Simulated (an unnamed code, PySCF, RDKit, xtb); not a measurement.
# C2H7BN2S: which of the isomers drawn lies lowest?

A sample of isomers of C2H7BN2S is drawn. Aim: find which of them has the lowest free energy at 298.15 K, then its properties. The sample is small against all isomers, and the most stable one of this formula need not be in it.

Plan: many cheap relaxations first (GFN2-xTB), then density-functional screening, relaxation at B3LYP-D3(BJ)/def2-SVP, vibrations (at GFN2-xTB) and a final energy. The numbers are computed, not measured.

### Step 1. Drawing up candidates

Isomers were taken from a list of plausible structures; this is a sample, not all of them. That gives 4 candidates.

```
label               SMILES     spin
 c203      N[BH2-][N+]#CCS  singlet
 c206            CC(=S)NBN  singlet
 c324  CS[B@H-]([NH3+])C#N  singlet
 c413            C=CSB(N)N  singlet
```

Candidates are built by distance geometry, with a force field where one applies, in up to four conformers (letters a to d).

### Step 2. Cheap relaxation of all starts

All 13 starts are relaxed the same way. One of them, c324b (taken from a list of plausible isomers, embedded by distance geometry and UFF), in full:

start.xyz

```xyz
13
c324b
C      1.152606     2.240146     0.956293
C      0.538629    -0.990874     0.844026
B      1.167816    -0.254786    -0.375341
N      0.180533     0.325583    -1.319831
N      0.083142    -1.514699     1.765657
S      2.412938     1.070517     0.253787
H      0.506419     2.676684     0.190648
H      1.653607     3.043736     1.538666
H      0.470261     1.700903     1.700104
H      1.881894    -1.076048    -0.940259
H      0.624954     0.976386    -1.987113
H     -0.620562     0.742549    -0.755311
H     -0.284847    -0.494417    -1.848910
```

Run with:

```bash
xtb start.xyz --gfn 2 --opt
```

The log of the run, shortened:

```text
* xtb version 6.7.1
[...]
          :  # basis functions                  37          :
[...]
          :  # electrons                        34          :
[...]
          :  Hamiltonian                  GFN2-xTB          :
[...]
          :  net charge                          0          :
          :  unpaired electrons                  0          :
[...]
   *** convergence criteria satisfied after 13 iterations ***
[...]
   *** GEOMETRY OPTIMIZATION CONVERGED AFTER 22 ITERATIONS ***
[...]
   *** convergence criteria satisfied after 3 iterations ***
[...]
         ::                     SUMMARY                     ::
         :::::::::::::::::::::::::::::::::::::::::::::::::::::
         :: total energy             -18.142538561516 Eh    ::
         :: gradient norm              0.000821409355 Eh/a0 ::
         :: HOMO-LUMO gap              3.672084695941 eV    ::
         ::.................................................::
         :: SCC energy               -18.387541291220 Eh    ::
         :: -> isotropic ES            0.060312295213 Eh    ::
         :: -> anisotropic ES          0.004654812261 Eh    ::
         :: -> anisotropic XC          0.023902054413 Eh    ::
         :: -> dispersion             -0.008810287918 Eh    ::
         :: repulsion energy           0.245002729704 Eh    ::
         :: add. restraining           0.000000000000 Eh    ::
         :: total charge              -0.000000000000 e     ::
         :::::::::::::::::::::::::::::::::::::::::::::::::::::
[...]
        17        2.0000           -0.3385899              -9.2135 (HOMO)
        18                         -0.2036433              -5.5414 (LUMO)
[...]
          | TOTAL ENERGY              -18.142538561516 Eh   |
          | GRADIENT NORM               0.000821409355 Eh/α |
          | HOMO-LUMO GAP               3.672084695941 eV   |
           -------------------------------------------------
[...]
```

### Step 3. The minima found

13 of the 13 relaxations converged; 3 ended on a minimum already found. 10 distinct structures remain:

```
label  start         SMILES after     spin  energy (kcal/mol)
c206a  drawn            CC(=S)NBN  singlet                0.0
c206d  drawn            CC(=S)NBN  singlet                0.4
c206c  drawn            CC(=S)NBN  singlet                2.2
c206b  drawn            CC(=S)NBN  singlet                2.7
c413c  drawn            C=CSB(N)N  singlet               19.7
c413d  drawn            C=CSB(N)N  singlet               19.9
c324b  drawn  CS[B@H-]([NH3+])C#N  singlet               56.0
c324a  drawn  CS[B@H-]([NH3+])C#N  singlet               56.5
c203a  drawn      N[BH2-][N+]#CCS  singlet               63.1
c203b  drawn      N[BH2-][N+]#CCS  singlet               65.0
```

### Step 4. Single points on the low minima

A choice of the minima (the low ones first, few conformers of a pattern, up to a cap) and the lowest that fell apart get a single point at r2SCAN-D4/def2-SVP on the tight-binding geometry, and one at HF/STO-3G for comparison. The lowest singlets are also tried as triplets at the same geometry (label ending in t). Within 30 kcal/mol but not screened, among others: c206c, c206b. The first, c206a:

input.yaml

```yaml
crystal:
  periodic: [false, false, false]
  atoms:
    - symbol: C
      position_ang: [1.316175, 2.840523, 0.001970]
    - symbol: C
      position_ang: [2.170184, 1.724457, 0.504247]
    - symbol: B
      position_ang: [0.295397, 0.017525, 0.388287]
    - symbol: "N"
      position_ang: [1.625216, 0.496500, 0.641128]
    - symbol: "N"
      position_ang: [0.034991, -1.322103, 0.638962]
    - symbol: S
      position_ang: [3.749080, 1.968962, 0.889561]
    - symbol: H
      position_ang: [1.907396, 3.749304, -0.066112]
    - symbol: H
      position_ang: [0.914356, 2.595441, -0.979907]
    - symbol: H
      position_ang: [0.478443, 3.005204, 0.678128]
    - symbol: H
      position_ang: [2.301261, -0.175879, 0.988272]
    - symbol: H
      position_ang: [-0.545729, 0.717850, -0.014707]
    - symbol: H
      position_ang: [-0.862110, -1.748354, 0.491448]
    - symbol: H
      position_ang: [0.721850, -1.970411, 0.986612]
basis:
  gaussian: {orbitals: def2-SVP}
hamiltonian: {xc: r2scan, dispersion: d4}
scf: {lower_state_search: "off"}
```

Run with:

```bash
dft run input.yaml --threads 2 --pin off --max-ram 4350MiB --events-out events.jsonl --progress --plain --runs-dir runs
```

The log of the run, shortened:

```text
Warning: RAYON_NUM_THREADS=2 ignored (pool sized by the plan → 2); use --threads N
Functional definition: r2SCAN
  name "r2SCAN"
[...]
1425 factors; their error is unknown
[...]
mean field -16670.26434428 eV, -612.6209151412 hartree, gradient 2.8e-6 eV, S^2 0.000000; 0 other end points of the search recorded, 0 dependent functions left out
reference -16670.26435449 eV, -612.6209155166 hartree; 27, 27 occupied and 96, 96 virtual orbitals, 1425 factors
Total energy: -16670.33900979 eV, -612.6236590483 hartree
Checks for a lower state left out: stability, starts, cluster_reference, orbital_swaps, neighbouring_geometries, increment
```

Run time: 2.4 s. Hardware: 2 threads of Intel Xeon at 2.70GHz, shared host.

Relative energies in kcal/mol, each column from its lowest structure that stays in one piece:

```
 label     SMILES     spin  GFN2-xTB  HF/STO-3G  r2SCAN-D4/def2-SVP
 c206d  CC(=S)NBN  singlet       0.4        6.6                 0.0
 c413d  C=CSB(N)N  singlet      19.9        0.0                 1.1
 c206a  CC(=S)NBN  singlet       0.0        8.7                 1.5
 c413c  C=CSB(N)N  singlet      19.7        1.7                 2.2
c206dt  CC(=S)NBN  triplet         –          –                67.8
c413dt  C=CSB(N)N  triplet         –          –                87.3
```

Measured from c206d, GFN2-xTB misplaces c413d by 18 kcal/mol against r2SCAN-D4/def2-SVP, so minima dropped on its energies alone could hide the lowest isomer.

### Step 5. Refinement at B3LYP-D3(BJ)/def2-SVP

3 candidates are relaxed at B3LYP-D3(BJ)/def2-SVP (chosen among the lowest in one piece, one conformer a pattern, with other spins of them). The first, c206d:

input.yaml

```yaml
crystal:
  periodic: [false, false, false]
  atoms:
    - {symbol: C, position_ang: [1.904404, -0.053493, 0.994594]}
    - {symbol: C, position_ang: [0.506463, 0.464526, 1.168176]}
    - {symbol: B, position_ang: [-0.894320, 2.559647, 0.731177]}
    - {symbol: "N", position_ang: [0.294410, 1.723063, 0.736855]}
    - {symbol: "N", position_ang: [-2.097396, 2.111534, 1.224307]}
    - {symbol: S, position_ang: [-0.635812, -0.502679, 1.846596]}
    - {symbol: H, position_ang: [2.611466, 0.577912, 1.533796]}
    - {symbol: H, position_ang: [2.180767, -0.048647, -0.060881]}
    - {symbol: H, position_ang: [1.977035, -1.069529, 1.373386]}
    - {symbol: H, position_ang: [1.123948, 2.153783, 0.348185]}
    - {symbol: H, position_ang: [-0.770657, 3.635881, 0.285701]}
    - {symbol: H, position_ang: [-2.198207, 1.181823, 1.607098]}
    - {symbol: H, position_ang: [-2.938994, 2.658807, 1.238380]}
basis:
  gaussian: {orbitals: def2-SVP}
hamiltonian: {xc: {name: B3LYP}, dispersion: d3bj}
scf: {lower_state_search: off}
relax: {f_tol: 0.006}
```

Run with:

```bash
dft run input.yaml --threads 2 --pin off --max-ram 4350MiB --events-out events.jsonl --progress --plain --runs-dir runs
```

The log of the run, shortened:

```text
Warning: RAYON_NUM_THREADS=2 ignored (pool sized by the plan → 2); use --threads N
[...]
Functional definition: B3LYP
  name "B3LYP"
[...]
1379 factors; integrals over basis functions are off by at most 3.3e-4 eV
[...]
mean field -16675.08843025 eV, -612.7981970308 hartree, gradient 5.1e-6 eV, S^2 0.000000; 0 other end points of the search recorded, 0 dependent functions left out
[...]
Atom 9 at     1.117538     2.137284     0.359107 Å, force    -0.000235     0.000022    -0.000600 eV/Å
Atom 10 at    -0.752633     3.648480     0.271978 Å, force    -0.000224    -0.000699     0.000761 eV/Å
Atom 11 at    -2.253912     1.200510     1.618703 Å, force     0.000460    -0.001179     0.000337 eV/Å
Atom 12 at    -2.951746     2.731565     1.212287 Å, force    -0.000903     0.000897    -0.000199 eV/Å
Dipole moment:     0.262765     0.379642    -0.217085 e Å
Checks for a lower state left out: stability, starts, cluster_reference, orbital_swaps, neighbouring_geometries, increment
```

Wall time 23 s (2 threads of Intel Xeon at 2.70GHz, shared host).

Energy change by step (eV): 0.0000, -0.0591, -0.0650, -0.0654, -0.0658, -0.0658.

After the run. Bond lengths: C1–C2 1.513 Å, C2–N4 1.363 Å, B3–N4 1.464 Å, B3–N5 1.386 Å, C2–S6 1.659 Å, C1–H7 1.104 Å, C1–H8 1.104 Å, C1–H9 1.095 Å, N4–H10 1.016 Å, B3–H11 1.207 Å, N5–H12 1.019 Å, N5–H13 1.011 Å. Some angles: C1–C2–N4 113.9°, C1–C2–S6 120.6°, N4–C2–S6 125.4°, C2–N4–B3 132.3°, N4–B3–N5 123.3°, C2–C1–H7 110.2°, C2–C1–H8 110.2°, C2–C1–H9 110.6°, C2–N4–H10 113.4°, B3–N4–H10 114.3°.

### Step 6. Ranking at B3LYP-D3(BJ)/def2-SVP

```
 label     spin  r2SCAN-D4/def2-SVP (kcal/mol)  B3LYP-D3(BJ)/def2-SVP, relaxed (kcal/mol)     time
 c206d  singlet                            0.0                                        0.0     23 s
 c413d  singlet                            1.1                                        1.6     36 s
c206dt  triplet                           67.8                                       59.9  3.4 min
```

c206d: Bond lengths: C1–C2 1.513 Å, C2–N4 1.363 Å, B3–N4 1.464 Å, B3–N5 1.386 Å, C2–S6 1.659 Å, C1–H7 1.104 Å, C1–H8 1.104 Å, C1–H9 1.095 Å, N4–H10 1.016 Å, B3–H11 1.207 Å, N5–H12 1.019 Å, N5–H13 1.011 Å. Some angles: C1–C2–N4 113.9°, C1–C2–S6 120.6°, N4–C2–S6 125.4°, C2–N4–B3 132.3°, N4–B3–N5 123.3°, C2–C1–H7 110.2°, C2–C1–H8 110.2°, C2–C1–H9 110.6°, C2–N4–H10 113.4°, B3–N4–H10 114.3°.

c413d: Bond lengths: C1–C2 1.338 Å, B3–N4 1.414 Å, B3–N5 1.415 Å, C2–S6 1.770 Å, B3–S6 1.860 Å, C1–H7 1.094 Å, C1–H8 1.093 Å, C2–H9 1.095 Å, N4–H10 1.012 Å, N4–H11 1.011 Å, N5–H12 1.011 Å, N5–H13 1.012 Å. Some angles: C1–C2–S6 123.9°, N4–B3–N5 123.5°, N4–B3–S6 116.1°, N5–B3–S6 120.4°, C2–S6–B3 102.5°, C1–C2–H9 120.7°, S6–C2–H9 115.3°, C2–C1–H7 122.0°, C2–C1–H8 120.4°, B3–N4–H10 123.5°.

c206dt: Bond lengths: C1–C2 1.493 Å, C2–N4 1.405 Å, B3–N4 1.443 Å, B3–N5 1.399 Å, C2–S6 1.763 Å, C1–H7 1.103 Å, C1–H8 1.112 Å, C1–H9 1.101 Å, N4–H10 1.020 Å, B3–H11 1.208 Å, N5–H12 1.014 Å, N5–H13 1.010 Å. Some angles: C1–C2–N4 118.6°, C1–C2–S6 120.5°, N4–C2–S6 111.5°, C2–N4–B3 128.0°, N4–B3–N5 122.5°, C2–C1–H7 110.3°, C2–C1–H8 112.2°, C2–C1–H9 111.3°, C2–N4–H10 115.0°, B3–N4–H10 117.0°.

### Step 7. Harmonic analysis of the finalists

The lowest few in one piece go on as finalists. In this search the thermal terms come from GFN2-xTB at its own nearest minimum. The first, c206d:

start.xyz

```xyz
13
c206d
C      1.925438    -0.057030     0.989798
C      0.504547     0.424607     1.183485
B     -0.905112     2.545861     0.739184
N      0.288543     1.698067     0.749286
N     -2.135957     2.133720     1.226354
S     -0.637315    -0.564487     1.869950
H      2.628814     0.602137     1.528122
H      2.195585    -0.026785    -0.080321
H      2.039317    -1.081302     1.359436
H      1.117538     2.137284     0.359107
H     -0.752633     3.648480     0.271978
H     -2.253912     1.200510     1.618703
H     -2.951746     2.731565     1.212287
```

Run with:

```bash
xtb start.xyz --gfn 2 --ohess tight
```

The log of the run, shortened:

```text
[...]
         ::                     SUMMARY                     ::
         :::::::::::::::::::::::::::::::::::::::::::::::::::::
         :: total energy             -18.231027747064 Eh    ::
         :: gradient norm              0.000131941324 Eh/a0 ::
         :: HOMO-LUMO gap              2.092545066110 eV    ::
         ::.................................................::
         :: SCC energy               -18.453758106943 Eh    ::
         :: -> isotropic ES            0.045766624898 Eh    ::
         :: -> anisotropic ES          0.003999442040 Eh    ::
         :: -> anisotropic XC          0.008703675262 Eh    ::
         :: -> dispersion             -0.008410472031 Eh    ::
         :: repulsion energy           0.222730359879 Eh    ::
         :: add. restraining           0.000000000000 Eh    ::
         :: total charge               0.000000000000 e     ::
         :::::::::::::::::::::::::::::::::::::::::::::::::::::
[...]
          | TOTAL ENERGY              -18.231027747064 Eh   |
          | TOTAL ENTHALPY            -18.122710906648 Eh   |
          | TOTAL FREE ENERGY         -18.163107044967 Eh   |
          | GRADIENT NORM               0.000131847847 Eh/α |
[...]
```

### Step 8. Thermal terms of the finalists

As xtb prints them, at 298.15 K, with its own treatment of low modes:

```
 label                        SMILES     spin  lowest mode (cm⁻¹)  zero-point (kcal/mol)  G − E (kcal/mol)
 c206d                     CC(=S)NBN  singlet                  81                   62.6              42.6
 c413d                     C=CSB(N)N  singlet                  47                   61.8              41.5
c206dt  [CH3][C]([S])[NH][BH][NH2] ‡  triplet                  59                   60.9              40.6
```

‡ marks the bonded skeleton alone, with all bonds drawn single: no Lewis structure was assigned that passes a check against the bond lengths.

### Step 9. Energies at the top level

Single points at CCSD(T)/def2-SVP + MP2/def2-TZVPP - MP2/def2-SVP on the refined geometries decide the order.

c206d, CCSD(T)/def2-SVP:

input.yaml

```yaml
crystal:
  periodic: [false, false, false]
  atoms:
    - {symbol: C, position_ang: [1.925438, -0.057030, 0.989798]}
    - {symbol: C, position_ang: [0.504547, 0.424607, 1.183485]}
    - {symbol: B, position_ang: [-0.905112, 2.545861, 0.739184]}
    - {symbol: N, position_ang: [0.288543, 1.698067, 0.749286]}
    - {symbol: N, position_ang: [-2.135957, 2.133720, 1.226354]}
    - {symbol: S, position_ang: [-0.637315, -0.564487, 1.869950]}
    - {symbol: H, position_ang: [2.628814, 0.602137, 1.528122]}
    - {symbol: H, position_ang: [2.195585, -0.026785, -0.080321]}
    - {symbol: H, position_ang: [2.039317, -1.081302, 1.359436]}
    - {symbol: H, position_ang: [1.117538, 2.137284, 0.359107]}
    - {symbol: H, position_ang: [-0.752633, 3.648480, 0.271978]}
    - {symbol: H, position_ang: [-2.253912, 1.200510, 1.618703]}
    - {symbol: H, position_ang: [-2.951746, 2.731565, 1.212287]}
basis:
  gaussian:
    orbitals: def2-SVP
correlation:
  method: ccsd_t
  frozen_orbitals: {S: 5, "N": 1, C: 1, B: 1, H: 0}
magnetization:
  spin_polarized: false
  initial_magnetization: 0
```

Run with:

```bash
dft run input.yaml --threads 2 --pin off --max-ram 4350MiB --events-out events.jsonl --progress --plain --runs-dir runs
```

The log of the run, shortened:

```text
Warning: RAYON_NUM_THREADS=2 ignored (pool sized by the plan → 2); use --threads N
Functional definition: HF
  name "HF"
[...]
1243 factors; integrals over basis functions are off by at most 1.4e-3 eV
[...]
mean field -16618.75108017 eV, -610.7278376023 hartree, gradient 1.4e-6 eV, S^2 0.000000; 0 other end points of the search recorded, 0 dependent functions left out
10 core orbitals not correlated: weight in the atoms' cores, before any rotation towards them, 1.000 or more for the frozen orbitals, at most 0.000 for the correlated occupied ones
reference -16618.75108017 eV, -610.7278376023 hartree; 17, 17 occupied and 96, 96 virtual orbitals, 1243 factors
second order -22.42028311 eV of doubles, -0.00000000 eV of singles
cycle   1  -23.14010576 eV  change   -7.2e-1 eV  update   1.3e-1
[...]
cycle  11  -23.93292473 eV  change   -1.2e-5 eV  update   1.7e-5
perturbative correction -0.84588153 eV, -0.0310855729 hartree
Total energy: -16643.52988644 eV, -611.6384419370 hartree
```

It took 19 s on 2 threads of Intel Xeon at 2.70GHz, shared host; peak memory 0.76 GiB.

### Step 10. c206d at MP2/def2-TZVPP

input.yaml: that of step 9 with these lines changed.

```diff
@@ -1 +1,4 @@
+basis:
+  gaussian:
+    orbitals: def2-TZVPP
 crystal:
@@ -6,3 +9,3 @@
     - {symbol: B, position_ang: [-0.905112, 2.545861, 0.739184]}
-    - {symbol: N, position_ang: [0.288543, 1.698067, 0.749286]}
+    - {symbol: "N", position_ang: [0.288543, 1.698067, 0.749286]}
     - {symbol: N, position_ang: [-2.135957, 2.133720, 1.226354]}
@@ -16,10 +19,4 @@
     - {symbol: H, position_ang: [-2.951746, 2.731565, 1.212287]}
-basis:
-  gaussian:
-    orbitals: def2-SVP
 correlation:
-  method: ccsd_t
+  method: mp2
   frozen_orbitals: {S: 5, "N": 1, C: 1, B: 1, H: 0}
-magnetization:
-  spin_polarized: false
-  initial_magnetization: 0
```

Run with:

```bash
dft run input.yaml --threads 2 --pin off --max-ram 4350MiB --events-out events.jsonl --progress --plain --runs-dir runs
```

The log of the run, shortened:

```text
Warning: RAYON_NUM_THREADS=2 ignored (pool sized by the plan → 2); use --threads N
[... 2 set-up lines as earlier in the session ...]
[...]
1739 factors; integrals over basis functions are off by at most 1.1e-3 eV
[...]
mean field -16629.05687570 eV, -611.1065686023 hartree, gradient 5.0e-6 eV, S^2 0.000000; 0 other end points of the search recorded, 0 dependent functions left out
10 core orbitals not correlated: weight in the atoms' cores, before any rotation towards them, 1.000 or more for the frozen orbitals, at most 0.000 for the correlated occupied ones
reference -16629.05687570 eV, -611.1065686023 hartree; 17, 17 occupied and 268, 268 virtual orbitals, 1739 factors
second order -27.92661425 eV of doubles, -0.00000000 eV of singles
Total energy: -16656.98348995 eV, -612.1328527467 hartree
```

Wall time 12 s (2 threads of Intel Xeon at 2.70GHz, shared host); peak memory 0.85 GiB.

### Step 11. c413d at CCSD(T)/def2-SVP

input.yaml

```yaml
crystal:
  periodic: [false, false, false]
  atoms:
    - {symbol: C, position_ang: [0.916400, -2.522386, 2.887704]}
    - {symbol: C, position_ang: [0.412452, -1.438707, 2.285375]}
    - {symbol: B, position_ang: [0.423954, 1.062404, 0.955572]}
    - {symbol: "N", position_ang: [0.343300, 2.471400, 1.038291]}
    - {symbol: "N", position_ang: [0.039081, 0.324618, -0.188267]}
    - {symbol: S, position_ang: [1.080782, 0.190594, 2.462038]}
    - {symbol: H, position_ang: [1.821687, -2.476875, 3.499678]}
    - {symbol: H, position_ang: [0.418554, -3.490652, 2.789585]}
    - {symbol: H, position_ang: [-0.494675, -1.508580, 1.675880]}
    - {symbol: H, position_ang: [0.146430, 3.066565, 0.243816]}
    - {symbol: H, position_ang: [0.474841, 2.974438, 1.905333]}
    - {symbol: H, position_ang: [0.307721, -0.640208, -0.325683]}
    - {symbol: H, position_ang: [-0.365202, 0.755094, -1.010687]}
basis:
  gaussian:
    orbitals: def2-SVP
correlation:
  method: ccsd_t
  frozen_orbitals: {S: 5, "N": 1, C: 1, B: 1, H: 0}
```

Run with:

```bash
dft run input.yaml --threads 2 --pin off --max-ram 4350MiB --events-out events.jsonl --progress --plain --runs-dir runs
```

The log of the run, shortened:

```text
Warning: RAYON_NUM_THREADS=2 ignored (pool sized by the plan → 2); use --threads N
[... 2 set-up lines as earlier in the session ...]
[...]
1243 factors; integrals over basis functions are off by at most 1.5e-3 eV
[...]
mean field -16618.87788675 eV, -610.7324976580 hartree, gradient 5.1e-6 eV, S^2 0.000000; 0 other end points of the search recorded, 0 dependent functions left out; unrestricted orbitals would lower it
10 core orbitals not correlated: weight in the atoms' cores, before any rotation towards them, 1.000 or more for the frozen orbitals, at most 0.000 for the correlated occupied ones
reference -16618.87788675 eV, -610.7324976580 hartree; 17, 17 occupied and 96, 96 virtual orbitals, 1243 factors
second order -22.29720541 eV of doubles, -0.00000000 eV of singles
cycle   1  -23.15549563 eV  change   -8.6e-1 eV  update   1.1e-1
[...]
cycle   9  -23.87420450 eV  change   -3.1e-6 eV  update   3.7e-5
perturbative correction -0.78994362 eV, -0.0290298927 hartree
Total energy: -16643.54203487 eV, -611.6388883834 hartree
```

It took 18 s on 2 threads of Intel Xeon at 2.70GHz, shared host; peak memory 0.75 GiB.

For c413d the log finds that unrestricted Hartree-Fock orbitals lie lower, a sign to watch the closed-shell reference there.

(Continued in part 2 of 2.)
